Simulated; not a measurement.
# Rb3Hg: energies, forces and stress near the listed structure

Program: an electronic-structure code. Level of theory: DFT PBEsol, scalar-relativistic, plane waves, PAW. These are calculated values, not measurements.

### Step 1. The starting structure

The structure is cubic, space group Fm-3m (No. 225). Conventional cell: a = 10.054 Å, b = 10.054 Å, c = 10.054 Å, α = 90.00°, β = 90.00°, γ = 90.00°. Around Rb (site symmetry -43m) lie 4 Rb at 4.35 Å and 4 Hg at 4.35 Å. Rb (site symmetry m-3m) is surrounded by 8 Rb at 4.35 Å. Hg (site symmetry m-3m) has 8 Rb at 4.35 Å as nearest neighbours.

As a file:

```cif
data_structure
_symmetry_space_group_name_H-M 'P 1'
_symmetry_Int_Tables_number 1
_cell_length_a 7.1091
_cell_length_b 7.1091
_cell_length_c 7.1091
_cell_angle_alpha 60.000
_cell_angle_beta 60.000
_cell_angle_gamma 60.000
_cell_volume 254.06
loop_
_atom_site_label
_atom_site_type_symbol
_atom_site_fract_x
_atom_site_fract_y
_atom_site_fract_z
_atom_site_occupancy
Rb1 Rb 0.25000 0.25000 0.25000 1
Rb2 Rb 0.75000 0.75000 0.75000 1
Rb3 Rb 0.50000 0.50000 0.50000 1
Hg1 Hg 0.00000 0.00000 0.00000 1
```

The structure comes from the Materials Project (structure only).

### Step 2. A distortion that keeps the symmetry

What differs from the listed cell: strain xx, yy, zz, yz, xz, xy = -0.7, -0.7, -0.7, +0.0, +0.0, +0.0 %.

Input file input.yaml:

```yaml
crystal:
  lattice:
    - [0.0, 4.9936811315, 4.9936811315]
    - [4.9936811315, 0.0, 4.9936811315]
    - [4.9936811315, 4.9936811315, 0.0]
  atoms:
    - { symbol: Rb, position: [0.25, 0.25, 0.25] }
    - { symbol: Rb, position: [0.75, 0.75, 0.75] }
    - { symbol: Rb, position: [0.5, 0.5, 0.5] }
    - { symbol: Hg, position: [0.0, 0.0, 0.0] }
basis:
  ecutwfc: 420
kpoints:
  mp_grid: { grid: [8, 8, 8] }
hamiltonian:
  xc: pbesol
scf:
  occupations: { method: gaussian, width: 0.1 }
output:
  forces: true
  stress: true
  eigenvalues: true
```

The run is started by

```
dft run input.yaml --threads 1 --pin off --max-ram 1331MiB --backend cpu --events-out ev --progress --plain --runs-dir out
```

Q: Estimate wall time and peak memory on 1 thread of an Arm CPU, shared host.

About 8.4 s, with a peak of 0.5 GiB.
